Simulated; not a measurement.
# LiAsH (sextet): trial inputs and their diagnosis

2 inputs are run for LiAsH (sextet) as typed; the log has to tell whether the result can be used and what must change.

Computed with an electronic-structure code, Gaussian basis. Level: the settings change from run to run.

32 further runs of the same task are left out: 12 for a known fault of the program, 10 that didn't finish, 10 set aside as unsound or not needed.

## (1) What is computed

The geometry is a PBE0/def2-TZVP stationary point (not a proven minimum) of the parent state, kept for this charge and spin. No spin-orbit coupling is included. The filled d shell of As may be among the frozen orbitals whatever the setting's name suggests; the logs give the count.

3 atoms, charge 0, spin multiplicity 6.

Atoms are counted from 1 here; the program's logs count them from 0.

Bond lengths: As1–H3 1.539 Å.

## (2) Attempt 1

in.yaml reads:

```yaml
crystal:
  periodic: [false, false, false]
  atoms:
    - {symbol: As, position_ang: [0.000000, 0.000000, 0.670533]}
    - {symbol: Li, position_ang: [0.000000, 0.000000, -2.880267]}
    - {symbol: H, position_ang: [0.000000, 0.000000, 2.209733]}
basis:
  gaussian: {orbitals: STO-3G}
magnetization: {spin_polarized: false, initial_magnetization: 5}
hamiltonian: {xc: r2scan}
correlation: {method: fic_mrcisd_q, electrons: all, active_space: {window: {electrons: 7, orbitals: 7}}}
```

Started as:

```
$ dft run in.yaml --threads 1 --pin off --events-out ev --progress --plain --max-ram 2393MiB
```

The program printed:

```text
Error: invalid value for `correlation.active_space`: it starts from restricted Hartree–Fock orbitals; set hamiltonian.xc: hf without magnetization.spin_polarized
```

Wall time 0.03 s (1 thread of Arm Neoverse V1, shared host).

**Diagnosis.** The run was refused. An active space is asked on a functional's orbitals. Fix: start from Hartree-Fock.

## (3) Attempt 2

in.yaml reads:

```yaml
crystal:
  periodic: [false, false, false]
  atoms:
    - {symbol: As, position_ang: [0.000000, 0.000000, 0.670533]}
    - {symbol: Li, position_ang: [0.000000, 0.000000, -2.880267]}
    - {symbol: H, position_ang: [0.000000, 0.000000, 2.209733]}
basis:
  gaussian: {orbitals: def2-SVPD}
magnetization: {spin_polarized: false, initial_magnetization: 5}
correlation: {method: sc_nevpt2, electrons: outside_noble_gas, active_space: {window: {electrons: 7, orbitals: 7}, states: [{multiplicity: 6, weights: [1, 1]}], root: 2}}
scf: {lower_state_search: off}
```

Same command.

The program printed:

```text
Error: the active space averages no state 2, counted from zero
```

It took 0.03 s on 1 thread of Arm Neoverse V1, shared host.

Diagnosis: The run was refused. The root asked for lies beyond the states averaged. To mend it, average more states or name a lower root.

## (4) How the runs ended

```
attempt                  level    ended                                                cause    time
      1   MRCISD+Q(7,7)/STO-3G  refused  an active space is asked on a functional's orbitals  0.03 s
      2  NEVPT2(7,7)/def2-SVPD  refused   the root asked for lies beyond the states averaged  0.03 s
```

2 refused.
